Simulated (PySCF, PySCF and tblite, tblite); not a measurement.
# C₆H₁₂O: conformers and averaged spectra

Which conformers does C₆H₁₂O (`COC1CCCC1`) populate, and what do their averaged NMR parameters look like?

Computed with tblite 0.8.0 (tight binding) and PySCF 2.14.0 (DFT, with response routines of our own); each step states its level. Atoms count from 0 throughout.

### Step 1. The molecule as given

19 atoms, charge 0, multiplicity 1; geometry from: MMFF94s geometry.

Bonds of the start (Å): C0–H7 1.10, C0–H8 1.09, C0–H9 1.10, C0–O1 1.44, C2–C3 1.54, C2–C6 1.52, C2–H10 1.09, C3–C4 1.53, C3–H11 1.10, C3–H12 1.08, C4–C5 1.52, C4–H13 1.09, C4–H14 1.10, C5–C6 1.53, C5–H15 1.09, C5–H16 1.10, C6–H17 1.10, C6–H18 1.10, O1–C2 1.42.

### Step 2. GFN2-xTB relaxation, conformer 1

The job: settings as JSON, then the geometry in Å.

```
{"job": {"xc": "GFN2-xTB", "basis": "xTB", "kind": "relax"}, "charge": 0, "multiplicity": 1}
C      2.611100    -0.503100    -0.708600
O      1.353300    -0.035400    -1.226500
C      0.448300     0.310800    -0.190500
C     -0.799200     0.959300    -0.820900
C     -1.842100     0.852200     0.297600
C     -1.498100    -0.414000     1.068400
C     -0.147100    -0.889100     0.528400
H      3.071000     0.266400    -0.068400
H      3.271600    -0.699400    -1.552800
H      2.470100    -1.432400    -0.144200
H      0.899300     1.013400     0.511500
H     -1.122600     0.391900    -1.700300
H     -0.622800     1.985600    -1.117300
H     -2.854400     0.823900    -0.113800
H     -1.774500     1.733900     0.954100
H     -2.261200    -1.184800     0.954400
H     -1.428300    -0.187800     2.145300
H     -0.290700    -1.734900    -0.162600
H      0.506400    -1.247300     1.338900
```

Started as:

```sh
OMP_NUM_THREADS=1 python ens_run.py task.json out
```

This one command runs the whole study; its stages follow in the order run.

Log:

```text
step      E/eV     max force
  0    -626.78531    1.301
  1    -626.83669    0.288
  2    -626.84254    0.213
  3    -626.84658    0.156
  4    -626.84892    0.144
  5    -626.85030    0.085
  6    -626.85110    0.103
  7    -626.85175    0.085
  8    -626.85230    0.068
  9    -626.85270    0.062
 10    -626.85295    0.038
 11    -626.85295    0.038
 12    -626.85307    0.036
 13    -626.85343    0.042
 14    -626.85353    0.043
 15    -626.85377    0.030
 16    -626.85394    0.031
 17    -626.85415    0.037
 18    -626.85433    0.043
 19    -626.85454    0.045
 20    -626.85476    0.034
 21    -626.85498    0.032
 22    -626.85514    0.027
 23    -626.85525    0.022
 24    -626.85533    0.024
 25    -626.85539    0.021
 26    -626.85544    0.017
 27    -626.85550    0.016
 28    -626.85557    0.021
 29    -626.85563    0.017
 30    -626.85568    0.015
 31    -626.85573    0.016
 32    -626.85577    0.017
 33    -626.85581    0.018
 34    -626.85584    0.012
 35    -626.85586    0.012
 36    -626.85588    0.013
 37    -626.85590    0.015
 38    -626.85594    0.017
 39    -626.85599    0.018
 40    -626.85603    0.015
 41    -626.85605    0.010
 42    -626.85607    0.009
 43    -626.85608    0.008
 44    -626.85609    0.008
 45    -626.85610    0.006
 46    -626.85611    0.005
 47    -626.85612    0.006
 48    -626.85612    0.007
 49    -626.85613    0.007
 50    -626.85614    0.006
 51    -626.85614    0.006
 52    -626.85616    0.008
 53    -626.85617    0.009
 54    -626.85619    0.011
 55    -626.85621    0.015
 56    -626.85624    0.017
 57    -626.85628    0.019
 58    -626.85635    0.021
 59    -626.85645    0.024
 60    -626.85659    0.029
 61    -626.85676    0.036
 62    -626.85698    0.037
 63    -626.85728    0.045
 64    -626.85772    0.054
 65    -626.85816    0.060
 66    -626.85772    0.135
 67    -626.85882    0.051
 68    -626.85901    0.033
 69    -626.85921    0.025
 70    -626.85941    0.023
 71    -626.85951    0.020
 72    -626.85962    0.018
 73    -626.85969    0.020
 74    -626.85976    0.018
 75    -626.85983    0.024
 76    -626.85991    0.026
 77    -626.85998    0.025
 78    -626.86005    0.023
 79    -626.86012    0.024
 80    -626.86020    0.026
 81    -626.86036    0.028
 82    -626.86052    0.037
 83    -626.86081    0.043
 84    -626.86111    0.042
 85    -626.86149    0.050
 86    -626.86201    0.054
 87    -626.86225    0.109
 88    -626.86347    0.087
 89    -626.86432    0.071
 90    -626.86504    0.129
 91    -626.86610    0.071
 92    -626.86688    0.051
 93    -626.86776    0.084
 94    -626.86860    0.089
 95    -626.86998    0.051
 96    -626.87037    0.066
 97    -626.87087    0.050
 98    -626.87124    0.055
 99    -626.87164    0.044
100    -626.87200    0.041
101    -626.87238    0.043
102    -626.87262    0.035
103    -626.87284    0.031
104    -626.87306    0.040
105    -626.87328    0.032
106    -626.87356    0.031
107    -626.87374    0.040
108    -626.87382    0.029
109    -626.87391    0.023
110    -626.87399    0.021
111    -626.87408    0.017
112    -626.87413    0.019
113    -626.87417    0.023
114    -626.87423    0.024
115    -626.87433    0.027
116    -626.87445    0.027
117    -626.87458    0.022
118    -626.87471    0.021
119    -626.87489    0.027
120    -626.87519    0.044
121    -626.87563    0.069
122    -626.87631    0.073
123    -626.87714    0.078
124    -626.87825    0.072
125    -626.87883    0.064
126    -626.87972    0.057
127    -626.88014    0.062
128    -626.88053    0.042
129    -626.88086    0.036
130    -626.88136    0.043
131    -626.88178    0.041
132    -626.88208    0.044
133    -626.88228    0.049
134    -626.88251    0.043
135    -626.88270    0.028
136    -626.88289    0.028
137    -626.88302    0.035
138    -626.88315    0.032
139    -626.88327    0.021
140    -626.88336    0.020
141    -626.88344    0.020
142    -626.88352    0.029
143    -626.88358    0.017
144    -626.88362    0.013
145    -626.88364    0.012
146    -626.88366    0.010
147    -626.88367    0.008
148    -626.88368    0.008
149    -626.88369    0.009
150    -626.88370    0.008
151    -626.88371    0.005
152    -626.88371    0.004
153    -626.88372    0.004
154    -626.88372    0.004
```

The energy fell by 0.098 eV, and the atoms moved 0.64 Å (root mean square).

**GFN2-xTB relaxation, conformer 2**

The job: settings as JSON, then the geometry in Å.

```
{"job": {"xc": "GFN2-xTB", "basis": "xTB", "kind": "relax"}, "charge": 0, "multiplicity": 1}
C      2.250200    -0.465200    -0.805300
O      1.919100     0.061800     0.467400
C      0.562000     0.320100     0.736200
C     -0.177300     1.190000    -0.309400
C     -1.638800     0.852500    -0.033900
C     -1.621600    -0.653400     0.172800
C     -0.305800    -0.933000     0.906700
H      2.220300     0.338700    -1.549000
H      1.581200    -1.282000    -1.095000
H      3.260200    -0.849300    -0.764400
H      0.531700     0.863600     1.686000
H      0.083700     0.913100    -1.327400
H      0.037500     2.248500    -0.163800
H     -2.280900     1.144200    -0.876100
H     -1.992400     1.372400     0.865600
H     -1.613100    -1.165300    -0.781200
H     -2.488600    -1.000300     0.736800
H      0.167000    -1.856300     0.543600
H     -0.504400    -1.090900     1.983700
```

Log:

```text
step      E/eV     max force
  0    -626.76155    1.015
  1    -626.78992    0.396
  2    -626.79728    0.337
  3    -626.80792    0.265
  4    -626.81286    0.206
  5    -626.81617    0.150
  6    -626.81794    0.116
  7    -626.81920    0.087
  8    -626.81991    0.069
  9    -626.82034    0.054
 10    -626.82066    0.047
 11    -626.82099    0.044
 12    -626.82127    0.048
 13    -626.82146    0.034
 14    -626.82146    0.034
 15    -626.82154    0.023
 16    -626.82166    0.018
 17    -626.82169    0.019
 18    -626.82177    0.017
 19    -626.82181    0.021
 20    -626.82190    0.028
 21    -626.82198    0.031
 22    -626.82208    0.027
 23    -626.82218    0.028
 24    -626.82229    0.025
 25    -626.82240    0.025
 26    -626.82249    0.022
 27    -626.82258    0.020
 28    -626.82266    0.021
 29    -626.82274    0.023
 30    -626.82280    0.017
 31    -626.82284    0.018
 32    -626.82288    0.017
 33    -626.82293    0.020
 34    -626.82299    0.018
 35    -626.82302    0.012
 36    -626.82305    0.012
 37    -626.82307    0.012
 38    -626.82310    0.012
 39    -626.82312    0.009
 40    -626.82313    0.008
 41    -626.82314    0.010
 42    -626.82316    0.014
 43    -626.82319    0.016
 44    -626.82323    0.017
 45    -626.82329    0.018
 46    -626.82336    0.021
 47    -626.82345    0.024
 48    -626.82357    0.030
 49    -626.82374    0.036
 50    -626.82397    0.040
 51    -626.82425    0.045
 52    -626.82457    0.047
 53    -626.82493    0.045
 54    -626.82527    0.037
 55    -626.82555    0.034
 56    -626.82577    0.029
 57    -626.82597    0.034
 58    -626.82610    0.038
 59    -626.82628    0.040
 60    -626.82644    0.031
 61    -626.82676    0.029
 62    -626.82689    0.036
 63    -626.82712    0.039
 64    -626.82733    0.046
 65    -626.82761    0.047
 66    -626.82783    0.036
 67    -626.82797    0.024
 68    -626.82810    0.036
 69    -626.82822    0.039
 70    -626.82837    0.039
 71    -626.82850    0.018
 72    -626.82855    0.019
 73    -626.82858    0.018
 74    -626.82862    0.013
 75    -626.82864    0.010
 76    -626.82866    0.013
 77    -626.82868    0.015
 78    -626.82872    0.016
 79    -626.82877    0.017
 80    -626.82883    0.018
 81    -626.82889    0.018
 82    -626.82895    0.023
 83    -626.82903    0.025
 84    -626.82910    0.018
 85    -626.82916    0.015
 86    -626.82920    0.015
 87    -626.82923    0.016
 88    -626.82927    0.016
 89    -626.82931    0.011
 90    -626.82932    0.008
 91    -626.82933    0.008
 92    -626.82934    0.009
 93    -626.82936    0.009
 94    -626.82937    0.009
 95    -626.82938    0.010
 96    -626.82940    0.011
 97    -626.82942    0.013
 98    -626.82945    0.014
 99    -626.82949    0.012
100    -626.82952    0.014
101    -626.82956    0.014
102    -626.82961    0.021
103    -626.82970    0.025
104    -626.82981    0.028
105    -626.82989    0.023
106    -626.82996    0.016
107    -626.83002    0.014
108    -626.83008    0.012
109    -626.83012    0.016
110    -626.83014    0.024
111    -626.83016    0.027
112    -626.83019    0.011
113    -626.83021    0.009
114    -626.83024    0.010
115    -626.83025    0.013
116    -626.83027    0.019
117    -626.83031    0.041
118    -626.83035    0.023
119    -626.83041    0.018
120    -626.83015    0.109
121    -626.83050    0.015
122    -626.83056    0.017
123    -626.82586    0.337
124    -626.83065    0.010
125    -626.83072    0.010
126    -626.82868    0.256
127    -626.83086    0.011
128    -626.83100    0.011
129    -626.82694    0.262
130    -626.83101    0.014
131    -626.83120    0.024
132    -626.82438    0.420
133    -626.83132    0.025
134    -626.83143    0.027
135    -626.82727    0.378
136    -626.83165    0.024
137    -626.83184    0.027
138    -626.82775    0.375
139    -626.83211    0.025
140    -626.83232    0.029
141    -626.82758    0.391
142    -626.83260    0.029
143    -626.83282    0.033
144    -626.82771    0.395
145    -626.83310    0.032
146    -626.83331    0.036
147    -626.82909    0.360
148    -626.83360    0.033
149    -626.83381    0.037
150    -626.83257    0.229
151    -626.83415    0.039
152    -626.83433    0.044
153    -626.83445    0.107
154    -626.83465    0.050
155    -626.83475    0.042
156    -626.83501    0.016
157    -626.83504    0.013
158    -626.83505    0.008
159    -626.83506    0.006
160    -626.83507    0.005
161    -626.83508    0.006
162    -626.83509    0.006
163    -626.83510    0.005
164    -626.83511    0.005
165    -626.83511    0.007
166    -626.83512    0.005
167    -626.83512    0.005
168    -626.83513    0.004
```

Gain 0.074 eV; displacement 0.49 Å root mean square.

### Step 3. DFT optimisation, start 1: PBE0-D3(BJ)/def2-SVP

The job: settings as JSON, then the geometry in Å.

```
{"job": {"kind": "geom", "xc": "PBE0", "basis": "def2-SVP", "d3": "d3bj", "grid": 1, "maxiter": 40}, "charge": 0, "multiplicity": 1}
C      2.432136    -0.693075    -0.956317
O      1.117544    -0.269189    -1.195243
C      0.501473     0.380593    -0.098877
C     -0.733031     1.131047    -0.630300
C     -1.868444     0.801221     0.335455
C     -1.549687    -0.626353     0.766763
C     -0.035701    -0.598884     0.970282
H      3.078436     0.152730    -0.686081
H      2.787281    -1.136489    -1.884815
H      2.487474    -1.441219    -0.156399
H      1.228518     1.074430     0.351385
H     -0.948103     0.731214    -1.621341
H     -0.553988     2.200572    -0.721144
H     -2.847637     0.893374    -0.131450
H     -1.832974     1.466841     1.199861
H     -1.802697    -1.317093    -0.038150
H     -2.084235    -0.927580     1.666763
H      0.409254    -1.586134     0.855071
H      0.204577    -0.226754     1.967075
```

Log:

```text
step      E/eV     max force
  0     -8448.99954   0.8262
  1     -8449.03843   0.2127
  2     -8449.04109   0.0391
  3     -8449.03940   0.1646
  4     -8449.04166   0.0579
  5     -8449.04217   0.0446
  6     -8449.04264   0.0830
  7     -8449.04314   0.1292
  8     -8449.04497   0.1340
  9     -8449.04818   0.0628
 10     -8449.05118   0.1487
 11     -8449.04986   0.2102
 12     -8449.05335   0.0464
 13     -8449.05442   0.0731
 14     -8449.05536   0.0993
 15     -8449.05542   0.0673
 16     -8449.05565   0.0610
 17     -8449.05589   0.0601
 18     -8449.05608   0.0199
```

Wall time 3.4 min (1 thread of Arm Neoverse V1, shared host); peak memory 0.65 GiB.

Gain 0.057 eV; displacement 0.41 Å root mean square.

### Step 4. DFT optimisation, start 2: PBE0-D3(BJ)/def2-SVP

The job: settings as JSON, then the geometry in Å.

```
{"job": {"kind": "geom", "xc": "PBE0", "basis": "def2-SVP", "d3": "d3bj", "grid": 1, "maxiter": 40}, "charge": 0, "multiplicity": 1}
C      1.936415    -0.671566    -0.914683
O      1.909722     0.059856     0.285863
C      0.643380     0.392387     0.824961
C     -0.166843     1.390485    -0.036531
C     -1.574137     0.802188    -0.163697
C     -1.363869    -0.704525    -0.032406
C     -0.299996    -0.807023     1.057768
H      1.403462    -0.166490    -1.727385
H      1.522836    -1.678810    -0.794362
H      2.988635    -0.753461    -1.183210
H      0.917802     0.847078     1.781789
H      0.300589     1.483837    -1.016579
H     -0.177978     2.381034     0.414475
H     -2.053447     1.077952    -1.102266
H     -2.200454     1.155975     0.656887
H     -0.991846    -1.114756    -0.972517
H     -2.279769    -1.231227     0.232859
H      0.243845    -1.749959     1.045210
H     -0.768152    -0.703726     2.037092
```

Log:

```text
step      E/eV     max force
  0     -8448.89514   0.9462
  1     -8448.93334   0.2402
  2     -8448.93530   0.0249
  3     -8448.93554   0.0630
  4     -8448.93537   0.0206
```

Wall time 54 s (1 thread of Arm Neoverse V1, shared host); peak memory 0.65 GiB.

Relaxing gained 0.040 eV and moved the atoms by 0.04 Å on average (rms).

### Step 5. Shieldings, conformer 1: WP04/pcSseg-1 in chloroform

The job: settings as JSON, then the geometry in Å.

```
{"job": {"xc": "WP04", "basis": "pcSseg-1", "solvent": "chloroform", "kind": "nmr", "pop": true}, "charge": 0, "multiplicity": 1}
C      2.188988    -0.886103    -1.042537
O      0.939485    -0.283457    -1.158100
C      0.557568     0.498283    -0.046624
C     -0.674654     1.317787    -0.463681
C     -1.894479     0.636267     0.188442
C     -1.367378    -0.707877     0.695163
C      0.059310    -0.371184     1.113089
H      2.992411    -0.140045    -0.877984
H      2.393813    -1.415986    -1.983275
H      2.241990    -1.622451    -0.217316
H      1.409442     1.141024     0.251754
H     -0.722662     1.304045    -1.561744
H     -0.578440     2.369145    -0.154099
H     -2.744554     0.532012    -0.502628
H     -2.251137     1.235256     1.042342
H     -1.335149    -1.437350    -0.130022
H     -1.976156    -1.140936     1.502876
H      0.697959    -1.248369     1.297767
H      0.053840     0.229191     2.039114
```

Log:

```text
coarse grid: 15048 points
cycle   1  E = -318.4386183385  dE =  6.075e-01  |g| = 9.477e-01  |ddm| = 3.792e+00
cycle   2  E = -318.1824138604  dE =  2.562e-01  |g| = 1.464e+00  |ddm| = 2.111e+00
cycle   3  E = -318.6188907721  dE = -4.365e-01  |g| = 1.626e-01  |ddm| = 1.548e+00
cycle   4  E = -318.6229068047  dE = -4.016e-03  |g| = 7.120e-02  |ddm| = 1.454e-01
cycle   5  E = -318.6240260333  dE = -1.119e-03  |g| = 1.215e-02  |ddm| = 5.946e-02
cycle   6  E = -318.6240540447  dE = -2.801e-05  |g| = 4.087e-03  |ddm| = 1.219e-02
cycle   7  E = -318.6240578378  dE = -3.793e-06  |g| = 5.675e-04  |ddm| = 3.138e-03
final grid: 142920 points
cycle   8  E = -318.7056110798  dE = -8.426e-05  |g| = 1.062e-02  |ddm| = 4.145e-02
cycle   9  E = -318.7055841730  dE =  2.691e-05  |g| = 1.577e-02  |ddm| = 1.766e-02
cycle  10  E = -318.7056359220  dE = -5.175e-05  |g| = 1.515e-03  |ddm| = 1.055e-02
cycle  11  E = -318.7056363559  dE = -4.339e-07  |g| = 3.447e-04  |ddm| = 1.411e-03
cycle  12  E = -318.7056363781  dE = -2.219e-08  |g| = 8.769e-05  |ddm| = 3.285e-04
cycle  13  E = -318.7056363795  dE = -1.395e-09  |g| = 3.417e-05  |ddm| = 8.586e-05
cycle  14  E = -318.7056363798  dE = -2.785e-10  |g| = 2.741e-06  |ddm| = 2.533e-05
converged SCF energy = -318.7056363798

GIAO shielding tensors (ppm)
atom      isotropic    diamagn.    paramagn.     s11        s22        s33       span
  0 C      114.865     243.449    -128.583     82.548     93.302    168.746     86.198
  1 O      278.739     402.652    -123.913    233.681    293.902    308.635     74.953
  2 C       86.691     249.436    -162.746     64.880     74.919    120.273     55.393
  3 C      135.180     250.125    -114.945    110.129    135.136    160.274     50.145
  4 C      143.832     249.807    -105.975    120.004    152.367    159.125     39.121
  5 C      143.349     249.781    -106.431    120.072    152.115    157.861     37.788
  6 C      139.594     251.431    -111.838    123.766    140.862    154.153     30.388
  7 H       28.738      28.783      -0.045     24.972     26.209     35.033     10.061
  8 H       28.271      28.138       0.133     24.433     25.613     34.768     10.335
  9 H       28.366      30.485      -2.119     24.023     26.958     34.117     10.094
 10 H       28.151      33.447      -5.296     25.140     27.559     31.752      6.612
 11 H       30.086      31.490      -1.404     25.823     29.284     35.151      9.328
 12 H       29.689      30.340      -0.651     25.178     28.214     35.677     10.499
 13 H       29.929      29.113       0.816     25.805     27.390     36.593     10.789
 14 H       30.352      29.773       0.579     25.761     28.257     37.038     11.277
 15 H       30.152      32.466      -2.314     26.303     28.539     35.613      9.311
 16 H       30.175      29.466       0.709     25.793     27.644     37.089     11.295
 17 H       29.605      32.768      -3.163     25.065     28.873     34.876      9.811
 18 H       30.725      32.414      -1.689     26.751     28.221     37.204     10.453
```

It took 34 s on 1 thread of Arm Neoverse V1, shared host; peak memory 1.1 GiB.

Key values: HOMO -8.37 eV, LUMO -0.06 eV; dipole 1.54 D.

The fields below are evaluated on a grid from the run's orbitals.

Frontier orbitals at WP04/pcSseg-1, with the share of their density that lies nearest to each atom:

| orbital | energy (eV) | lies on |
| --- | --- | --- |
| HOMO | -8.37 | O1 60 %; C6 8 %; H7, H9 about 7 % each |
| LUMO | -0.06 | 4 H atoms about 12 % each; H16 9 % |

ELF in a plane through or near 6 of the atoms.

Values, 10 rows by 14 columns:
```
0.00 0.00 0.00 0.00 0.00 0.00 0.00 0.00 0.00 0.00 0.00 0.00 0.00 0.00
0.00 0.00 0.00 0.00 0.00 0.00 0.00 0.00 0.00 0.02 0.00 0.00 0.00 0.00
0.00 0.00 0.00 0.00 0.01 0.00 0.13 0.01 0.37 0.99 0.76 0.00 0.00 0.00
0.00 0.00 0.02 0.98 0.99 0.02 0.42 0.24 0.53 0.99 0.58 0.00 0.00 0.00
0.00 0.00 0.02 0.78 0.98 0.08 0.04 0.38 0.22 0.76 0.08 0.02 0.00 0.00
0.00 0.00 0.09 0.64 0.12 0.69 0.73 0.26 0.53 0.84 0.58 0.10 0.00 0.00
0.00 0.00 0.04 0.34 0.15 0.83 0.26 0.60 0.49 0.53 0.21 0.03 0.00 0.00
0.00 0.00 0.00 0.01 0.00 0.07 0.02 0.91 0.72 0.06 0.01 0.00 0.00 0.00
0.00 0.00 0.00 0.00 0.00 0.00 0.00 0.16 0.08 0.01 0.00 0.00 0.00 0.00
0.00 0.00 0.00 0.00 0.00 0.00 0.00 0.00 0.00 0.00 0.00 0.00 0.00 0.00
```
The map spans 11.6 Å across and 9.1 Å up, centred on the molecule. Atoms in the plane (x, y in Å): C0 (-2.6, 0.0), O1 (-1.3, -0.5), C4 (2.0, -0.3), C5 (1.2, 1.1), H9 (-2.6, 1.0), H16 (1.9, 1.9).

On the surface of density 0.002 e/bohr³ the electrostatic potential runs from -1.68 V near O1 to 0.66 V near H9.

### Step 6. Single-point energy, conformer 1: B3LYP/def2-TZVP in chloroform

Changed since step 5:

```diff
@@ -1,2 +1,2 @@
-{"job": {"xc": "WP04", "basis": "pcSseg-1", "solvent": "chloroform", "kind": "nmr", "pop": true}, "charge": 0, "multiplicity": 1}
+{"job": {"xc": "B3LYP", "basis": "def2-TZVP", "solvent": "chloroform", "kind": "sp"}, "charge": 0, "multiplicity": 1}
 C      2.188988    -0.886103    -1.042537
```

Log:

```text
coarse grid: 15048 points
cycle   1  E = -311.1054981066  dE =  6.942e-01  |g| = 6.925e-01  |ddm| = 3.063e+00
cycle   2  E = -310.9782149732  dE =  1.273e-01  |g| = 1.069e+00  |ddm| = 2.875e+00
cycle   3  E = -311.2030815509  dE = -2.249e-01  |g| = 1.082e-01  |ddm| = 2.234e+00
cycle   4  E = -311.2047165148  dE = -1.635e-03  |g| = 5.352e-02  |ddm| = 1.264e-01
cycle   5  E = -311.2053229788  dE = -6.065e-04  |g| = 9.727e-03  |ddm| = 4.694e-02
cycle   6  E = -311.2053418254  dE = -1.885e-05  |g| = 2.915e-03  |ddm| = 9.297e-03
cycle   7  E = -311.2053436952  dE = -1.870e-06  |g| = 4.092e-04  |ddm| = 2.177e-03
final grid: 142920 points
cycle   8  E = -311.1982547261  dE = -1.054e-04  |g| = 7.286e-03  |ddm| = 1.293e-01
cycle   9  E = -311.1982454023  dE =  9.324e-06  |g| = 9.736e-03  |ddm| = 1.439e-02
cycle  10  E = -311.1982671740  dE = -2.177e-05  |g| = 9.274e-04  |ddm| = 7.303e-03
cycle  11  E = -311.1982673005  dE = -1.266e-07  |g| = 4.357e-04  |ddm| = 1.484e-03
cycle  12  E = -311.1982673348  dE = -3.432e-08  |g| = 9.580e-05  |ddm| = 6.380e-04
cycle  13  E = -311.1982673364  dE = -1.603e-09  |g| = 3.213e-05  |ddm| = 9.885e-05
cycle  14  E = -311.1982673367  dE = -2.279e-10  |g| = 2.521e-06  |ddm| = 2.778e-05
converged SCF energy = -311.1982673367
```

Wall time 27 s (1 thread of Arm Neoverse V1, shared host); peak memory 1.2 GiB.

Key values: HOMO -7.00 eV, LUMO 0.95 eV; dipole 1.37 D.

[end of part 1 of 3]
